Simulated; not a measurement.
# An S vacancy in chalcopyrite AgGaS2, 63 atoms, charge +2, part 2 of 2

PAW. Earlier steps stand in the parts before.

## Step 4: Elastic band between the two sites

in.yaml

```yaml
crystal:
  lattice:
    - [11.304185, 0.000002, -0.000026]
    - [0.000002, 11.304185, -0.000026]
    - [-0.000023, -0.000023, 10.495578]
  atoms:
    - { symbol: Ag, position: [0.001895, 0.997643, 0.003775] }
    - { symbol: Ag, position: [0.993863, 0.497984, 0.989788] }
    - { symbol: Ag, position: [0.500361, 0.993037, 0.996768] }
    - { symbol: Ag, position: [0.499503, 0.497263, 0.002397] }
    - { symbol: Ag, position: [0.000256, 0.253480, 0.247728] }
    - { symbol: Ag, position: [0.992120, 0.753372, 0.261682] }
    - { symbol: Ag, position: [0.500045, 0.262932, 0.262429] }
    - { symbol: Ag, position: [0.498282, 0.752536, 0.251967] }
    - { symbol: Ag, position: [0.260446, 0.993052, 0.749074] }
    - { symbol: Ag, position: [0.245399, 0.511936, 0.757841] }
    - { symbol: Ag, position: [0.758477, 0.017098, 0.745704] }
    - { symbol: Ag, position: [0.789091, 0.474752, 0.785148] }
    - { symbol: Ag, position: [0.256666, 0.255853, 0.502707] }
    - { symbol: Ag, position: [0.245297, 0.738481, 0.493996] }
    - { symbol: Ag, position: [0.758606, 0.232659, 0.508153] }
    - { symbol: Ag, position: [0.788681, 0.777134, 0.465029] }
    - { symbol: Ga, position: [0.006564, 0.003289, 0.497989] }
    - { symbol: Ga, position: [0.000656, 0.494971, 0.500254] }
    - { symbol: Ga, position: [0.499347, 0.000306, 0.497744] }
    - { symbol: Ga, position: [0.464922, 0.445420, 0.449439] }
    - { symbol: Ga, position: [0.249956, 0.001363, 0.248565] }
    - { symbol: Ga, position: [0.238923, 0.499464, 0.240381] }
    - { symbol: Ga, position: [0.746751, 0.003126, 0.248426] }
    - { symbol: Ga, position: [0.749640, 0.499799, 0.242159] }
    - { symbol: Ga, position: [0.249877, 0.247535, 0.999450] }
    - { symbol: Ga, position: [0.239870, 0.749811, 0.007405] }
    - { symbol: Ga, position: [0.745974, 0.248353, 0.999825] }
    - { symbol: Ga, position: [0.748468, 0.751443, 0.005715] }
    - { symbol: Ga, position: [0.006935, 0.245708, 0.750847] }
    - { symbol: Ga, position: [0.000923, 0.755045, 0.748411] }
    - { symbol: Ga, position: [0.499582, 0.249418, 0.749536] }
    - { symbol: Ga, position: [0.466588, 0.800799, 0.795954] }
    - { symbol: S, position: [0.140032, 0.125057, 0.124927] }
    - { symbol: S, position: [0.125716, 0.625481, 0.124600] }
    - { symbol: S, position: [0.632627, 0.127155, 0.126405] }
    - { symbol: S, position: [0.636435, 0.625474, 0.124838] }
    - { symbol: S, position: [0.117973, 0.122986, 0.625619] }
    - { symbol: S, position: [0.104083, 0.624081, 0.624630] }
    - { symbol: S, position: [0.604364, 0.123474, 0.624690] }
    - { symbol: S, position: [0.356368, 0.374873, 0.123763] }
    - { symbol: S, position: [0.356803, 0.872923, 0.125598] }
    - { symbol: S, position: [0.857500, 0.373297, 0.121359] }
    - { symbol: S, position: [0.857188, 0.876855, 0.126388] }
    - { symbol: S, position: [0.375030, 0.109798, 0.374011] }
    - { symbol: S, position: [0.372085, 0.601218, 0.364461] }
    - { symbol: S, position: [0.879409, 0.107023, 0.368937] }
    - { symbol: S, position: [0.871783, 0.600975, 0.376400] }
    - { symbol: S, position: [0.125541, 0.387954, 0.374423] }
    - { symbol: S, position: [0.128198, 0.889325, 0.374563] }
    - { symbol: S, position: [0.641230, 0.385558, 0.383900] }
    - { symbol: S, position: [0.624720, 0.889492, 0.375005] }
    - { symbol: S, position: [0.128111, 0.359428, 0.874080] }
    - { symbol: S, position: [0.126019, 0.861430, 0.874207] }
    - { symbol: S, position: [0.623931, 0.360820, 0.872479] }
    - { symbol: S, position: [0.637025, 0.867515, 0.869151] }
    - { symbol: S, position: [0.389605, 0.383654, 0.634181] }
    - { symbol: S, position: [0.389968, 0.864235, 0.612870] }
    - { symbol: S, position: [0.894929, 0.365230, 0.622625] }
    - { symbol: S, position: [0.894700, 0.884546, 0.627538] }
    - { symbol: S, position: [0.376253, 0.139720, 0.874571] }
    - { symbol: S, position: [0.373788, 0.646525, 0.884088] }
    - { symbol: S, position: [0.879879, 0.143057, 0.881330] }
    - { symbol: S, position: [0.872262, 0.650126, 0.873409] }
  symmetry: { detect: false }
kpoints:
  mp_grid: { grid: [1, 1, 1], shift: [0.25, 0.25, 0.25] }
hamiltonian:
  xc: pbesol
total_charge: 2
scf:
  occupations: { method: fermi_dirac, width: 0.01 }
neb:
  images: 5
  f_tol: 0.06
  max_iterations: 90
  relax_end_points: true
  final_atoms:
    - { symbol: Ag, position: [0.001895, 0.997643, 0.003775] }
    - { symbol: Ag, position: [0.993863, 0.497984, 0.989788] }
    - { symbol: Ag, position: [0.500361, 0.993037, 0.996768] }
    - { symbol: Ag, position: [0.499503, 0.497263, 0.002397] }
    - { symbol: Ag, position: [0.000256, 0.253480, 0.247728] }
    - { symbol: Ag, position: [0.992120, 0.753372, 0.261682] }
    - { symbol: Ag, position: [0.500045, 0.262932, 0.262429] }
    - { symbol: Ag, position: [0.498282, 0.752536, 0.251967] }
    - { symbol: Ag, position: [0.260446, 0.993052, 0.749074] }
    - { symbol: Ag, position: [0.245399, 0.511936, 0.757841] }
    - { symbol: Ag, position: [0.758477, 0.017098, 0.745704] }
    - { symbol: Ag, position: [0.789091, 0.474752, 0.785148] }
    - { symbol: Ag, position: [0.256666, 0.255853, 0.502707] }
    - { symbol: Ag, position: [0.245297, 0.738481, 0.493996] }
    - { symbol: Ag, position: [0.758606, 0.232659, 0.508153] }
    - { symbol: Ag, position: [0.788681, 0.777134, 0.465029] }
    - { symbol: Ga, position: [0.006564, 0.003289, 0.497989] }
    - { symbol: Ga, position: [0.000656, 0.494971, 0.500254] }
    - { symbol: Ga, position: [0.499347, 0.000306, 0.497744] }
    - { symbol: Ga, position: [0.464922, 0.445420, 0.449439] }
    - { symbol: Ga, position: [0.249956, 0.001363, 0.248565] }
    - { symbol: Ga, position: [0.238923, 0.499464, 0.240381] }
    - { symbol: Ga, position: [0.746751, 0.003126, 0.248426] }
    - { symbol: Ga, position: [0.749640, 0.499799, 0.242159] }
    - { symbol: Ga, position: [0.249877, 0.247535, 0.999450] }
    - { symbol: Ga, position: [0.239870, 0.749811, 0.007405] }
    - { symbol: Ga, position: [0.745974, 0.248353, 0.999825] }
    - { symbol: Ga, position: [0.748468, 0.751443, 0.005715] }
    - { symbol: Ga, position: [0.006935, 0.245708, 0.750847] }
    - { symbol: Ga, position: [0.000923, 0.755045, 0.748411] }
    - { symbol: Ga, position: [0.499582, 0.249418, 0.749536] }
    - { symbol: Ga, position: [0.466588, 0.800799, 0.795954] }
    - { symbol: S, position: [0.140032, 0.125057, 0.124927] }
    - { symbol: S, position: [0.125716, 0.625481, 0.124600] }
    - { symbol: S, position: [0.632627, 0.127155, 0.126405] }
    - { symbol: S, position: [0.636435, 0.625474, 0.124838] }
    - { symbol: S, position: [0.117973, 0.122986, 0.625619] }
    - { symbol: S, position: [0.104083, 0.624081, 0.624630] }
    - { symbol: S, position: [0.604364, 0.123474, 0.624690] }
    - { symbol: S, position: [0.356368, 0.374873, 0.123763] }
    - { symbol: S, position: [0.356803, 0.872923, 0.125598] }
    - { symbol: S, position: [0.857500, 0.373297, 0.121359] }
    - { symbol: S, position: [0.857188, 0.876855, 0.126388] }
    - { symbol: S, position: [0.375030, 0.109798, 0.374011] }
    - { symbol: S, position: [0.372085, 0.601218, 0.364461] }
    - { symbol: S, position: [0.879409, 0.107023, 0.368937] }
    - { symbol: S, position: [0.871783, 0.600975, 0.376400] }
    - { symbol: S, position: [0.125541, 0.387954, 0.374423] }
    - { symbol: S, position: [0.128198, 0.889325, 0.374563] }
    - { symbol: S, position: [0.641230, 0.385558, 0.383900] }
    - { symbol: S, position: [0.624720, 0.889492, 0.375005] }
    - { symbol: S, position: [0.128111, 0.359428, 0.874080] }
    - { symbol: S, position: [0.126019, 0.861430, 0.874207] }
    - { symbol: S, position: [0.623931, 0.360820, 0.872479] }
    - { symbol: S, position: [0.637025, 0.867515, 0.869151] }
    - { symbol: S, position: [0.389605, 0.383654, 0.634181] }
    - { symbol: S, position: [0.609130, 0.625000, 0.625000] }
    - { symbol: S, position: [0.894929, 0.365230, 0.622625] }
    - { symbol: S, position: [0.894700, 0.884546, 0.627538] }
    - { symbol: S, position: [0.376253, 0.139720, 0.874571] }
    - { symbol: S, position: [0.373788, 0.646525, 0.884088] }
    - { symbol: S, position: [0.879879, 0.143057, 0.881330] }
    - { symbol: S, position: [0.872262, 0.650126, 0.873409] }
```

Launch:

```sh
$ dft run in.yaml --threads 8 --pin off --max-ram 118750MiB --runs-dir r --events-out ev --progress --plain --backend cuda --devices 0,
```

From the report of the run (the log itself wasn't saved):

| item | value |
| --- | --- |
| plane waves | 26175 |
| k points | 1 |
| bands | 418 |
| electrons | 696 |
| SCF iterations of the last step | 7 |
| free energy (eV) | -207723.8926 |
| E at zero smearing (eV) | -207723.8926 |
| Fermi energy (eV) | 8.031 |
| largest force (eV/Å) | 0.024 on atom 57 |

It took 70 s on 1 × NVIDIA GB300 Max-Q with 8 threads of Arm Neoverse-V2, shared host; peak host memory 3.1 GiB.

Images of the final band:

| image | path (Å) | energy (eV) | S57: x | y | z (Å) |
| --- | --- | --- | --- | --- | --- |
| 0 | 0.00 | 0.000 | 4.403 | 9.773 | 6.433 |
| 1 | 0.94 | 0.370 | 4.821 | 9.427 | 6.306 |
| 2 | 1.88 | 0.793 | 5.323 | 9.021 | 6.118 |
| 3 | 2.81 | 1.300 | 5.638 | 8.474 | 6.107 |
| 4 | 3.76 | 0.759 | 5.957 | 7.915 | 6.118 |
| 5 | 4.70 | 0.360 | 6.477 | 7.488 | 6.320 |
| 6 | 5.64 | -0.006 | 6.907 | 7.136 | 6.462 |

At the highest image the nearest atoms to S57 are Ga32 at 2.17 Å, Ag16 at 2.60 Å, Ag14 at 2.64 Å, Ga19 at 3.21 Å, Ga20 at 3.22 Å.

The barrier read from these images is 1.30 eV, at the single k point (¼, ¼, ¼) in a cell of 63 atoms.

## Step 5: HSE06 on the same atoms

in.yaml

```yaml
crystal:
  lattice:
    - [11.304185, 0.000002, -0.000026]
    - [0.000002, 11.304185, -0.000026]
    - [-0.000023, -0.000023, 10.495578]
  atoms:
    - { symbol: Ag, position: [0.008858, 0.998332, 0.987848] }
    - { symbol: Ag, position: [0.995266, 0.499990, 0.989778] }
    - { symbol: Ag, position: [0.498886, 0.007555, 0.009432] }
    - { symbol: Ag, position: [0.503164, 0.492050, 0.011443] }
    - { symbol: Ag, position: [0.001579, 0.250969, 0.247349] }
    - { symbol: Ag, position: [0.000113, 0.750912, 0.270076] }
    - { symbol: Ag, position: [0.499567, 0.251882, 0.259778] }
    - { symbol: Ag, position: [0.501768, 0.753139, 0.241910] }
    - { symbol: Ag, position: [0.221104, 0.023293, 0.777051] }
    - { symbol: Ag, position: [0.243519, 0.508057, 0.756644] }
    - { symbol: Ag, position: [0.761045, 0.996071, 0.756705] }
    - { symbol: Ag, position: [0.780246, 0.480946, 0.775300] }
    - { symbol: Ag, position: [0.250462, 0.262447, 0.504025] }
    - { symbol: Ag, position: [0.274420, 0.749805, 0.510691] }
    - { symbol: Ag, position: [0.750029, 0.235767, 0.504238] }
    - { symbol: Ag, position: [0.720243, 0.743829, 0.516976] }
    - { symbol: Ga, position: [0.999653, 0.995404, 0.497505] }
    - { symbol: Ga, position: [0.998247, 0.504258, 0.497939] }
    - { symbol: Ga, position: [0.520787, 0.013704, 0.470988] }
    - { symbol: Ga, position: [0.479066, 0.485287, 0.470217] }
    - { symbol: Ga, position: [0.246977, 0.998127, 0.251212] }
    - { symbol: Ga, position: [0.239062, 0.495201, 0.237572] }
    - { symbol: Ga, position: [0.760561, 0.005264, 0.237063] }
    - { symbol: Ga, position: [0.753728, 0.502545, 0.251972] }
    - { symbol: Ga, position: [0.248593, 0.246026, 0.997302] }
    - { symbol: Ga, position: [0.244069, 0.748424, 0.008469] }
    - { symbol: Ga, position: [0.750538, 0.254971, 0.997823] }
    - { symbol: Ga, position: [0.755646, 0.751714, 0.008877] }
    - { symbol: Ga, position: [0.000061, 0.250149, 0.746079] }
    - { symbol: Ga, position: [0.999414, 0.750246, 0.741224] }
    - { symbol: Ga, position: [0.500734, 0.250460, 0.743340] }
    - { symbol: Ga, position: [0.499901, 0.750023, 0.788752] }
    - { symbol: S, position: [0.139255, 0.122163, 0.124427] }
    - { symbol: S, position: [0.127167, 0.625582, 0.124802] }
    - { symbol: S, position: [0.642614, 0.132311, 0.125591] }
    - { symbol: S, position: [0.643192, 0.623261, 0.125355] }
    - { symbol: S, position: [0.106949, 0.127837, 0.616546] }
    - { symbol: S, position: [0.111808, 0.627167, 0.619494] }
    - { symbol: S, position: [0.608466, 0.112840, 0.630438] }
    - { symbol: S, position: [0.356404, 0.367820, 0.125309] }
    - { symbol: S, position: [0.356167, 0.876654, 0.124113] }
    - { symbol: S, position: [0.860227, 0.377362, 0.125330] }
    - { symbol: S, position: [0.872218, 0.875604, 0.123277] }
    - { symbol: S, position: [0.369478, 0.109659, 0.381081] }
    - { symbol: S, position: [0.368754, 0.606496, 0.352965] }
    - { symbol: S, position: [0.879709, 0.108496, 0.371000] }
    - { symbol: S, position: [0.862130, 0.616915, 0.389070] }
    - { symbol: S, position: [0.120157, 0.391993, 0.372627] }
    - { symbol: S, position: [0.136911, 0.884930, 0.388303] }
    - { symbol: S, position: [0.631412, 0.389839, 0.382440] }
    - { symbol: S, position: [0.634029, 0.892971, 0.356255] }
    - { symbol: S, position: [0.124679, 0.357426, 0.872879] }
    - { symbol: S, position: [0.129517, 0.852061, 0.866765] }
    - { symbol: S, position: [0.623457, 0.361606, 0.869395] }
    - { symbol: S, position: [0.628967, 0.865517, 0.889552] }
    - { symbol: S, position: [0.390945, 0.385627, 0.629294] }
    - { symbol: S, position: [0.498732, 0.749603, 0.581829] }
    - { symbol: S, position: [0.891028, 0.370589, 0.616593] }
    - { symbol: S, position: [0.885417, 0.870331, 0.617764] }
    - { symbol: S, position: [0.377793, 0.140227, 0.870967] }
    - { symbol: S, position: [0.372796, 0.633714, 0.892019] }
    - { symbol: S, position: [0.876654, 0.143349, 0.875667] }
    - { symbol: S, position: [0.872763, 0.647935, 0.870669] }
  symmetry: { detect: false }
kpoints:
  mp_grid: { grid: [1, 1, 1], shift: [0.25, 0.25, 0.25] }
hamiltonian:
  xc: hse06
total_charge: 2
scf:
  occupations: { method: fermi_dirac, width: 0.01 }
output:
  forces: true
  eigenvalues: true
  populations: true
  charged_corrections: { epsilon: 9 }
  eigenstates: { kpoints: [[0.25, 0.25, 0.25]], e_range: [-6.0, 6.0], localisation: true }
```

Launch:

```sh
$ dft run in.yaml --threads 8 --pin off --max-ram 118750MiB --runs-dir r --events-out ev --progress --plain --backend cuda --devices 0,
```

Only the run's report was kept, not its log:

| item | value |
| --- | --- |
| plane waves | 26175 |
| k points | 1 |
| bands | 418 |
| electrons | 696 |
| SCF iterations | 25 |
| outer exchange loops | 3 |
| free energy (eV) | -210066.3189 |
| E at zero smearing (eV) | -210066.3189 |
| Fermi energy (eV) | 7.969 |
| largest force (eV/Å) | 0.436 on atom 56 |
| monopole term (eV) | 0.822 |

Wall time 44 s (1 × NVIDIA GB300 Max-Q with 8 threads of Arm Neoverse-V2, shared host); peak host memory 4.6 GiB.

Spacing of the frontier levels at the single k point (¼, ¼, ¼): 2.69 eV (6.626 to 9.313 eV).

The states next to the gap (eigenstates.tsv), from the top filled level:

| level (eV) | spin | filling | atoms sharing it | main element | its share | largest atom |
| --- | --- | --- | --- | --- | --- | --- |
| -0.34 | both | 2.00 | 39.2 | S | 0.60 | – |
| -0.29 | both | 2.00 | 33.9 | S | 0.59 | – |
| -0.25 | both | 2.00 | 31.5 | S | 0.61 | – |
| -0.19 | both | 2.00 | 37.2 | S | 0.61 | – |
| -0.17 | both | 2.00 | 35.4 | S | 0.61 | – |
| -0.08 | both | 2.00 | 29.6 | S | 0.61 | – |
| 0.00 | both | 2.00 | 44.0 | S | 0.62 | – |
| 2.69 | both | 0.00 | 16.1 | S | 0.45 | Ga20 (0.16) |

## Step 6: What came out

The summary covers parts 1 to 2.

| level | time | top filled to lowest empty (eV) |
| --- | --- | --- |
| PBEsol, relaxation | 12 s (GPU) | 1.63 |
| HSE06 | 44 s (GPU) | 2.72 |
| HSE06, at the band's top | 44 s (GPU) | 2.69 |

```
                   quantity                             value
                 relaxation  9 recorded steps, 1.59 eV gained
              largest shift                     0.89 Å (Ga20)
barrier forwards, backwards                     1.30, 1.31 eV
                       jump                       S by 3.64 Å
            band iterations                                12
    top less start by HSE06                           1.03 eV
```

The relaxation lowers the energy by 1.59 eV; the largest shift is 0.89 Å (Ga20). The PBEsol barrier is 1.30 eV forwards and 1.31 eV back, about 50 times kT at 300 K, without charge corrections. The cell's size and k points aren't converged for it. The top is a first-order saddle. On the same two geometries HSE06 gives 1.03 eV. At the same k points, PBEsol gives a spacing 1.09 eV smaller than the 2.72 eV of HSE06. In a defect cell this spacing can involve defect levels, so it need not be the gap.
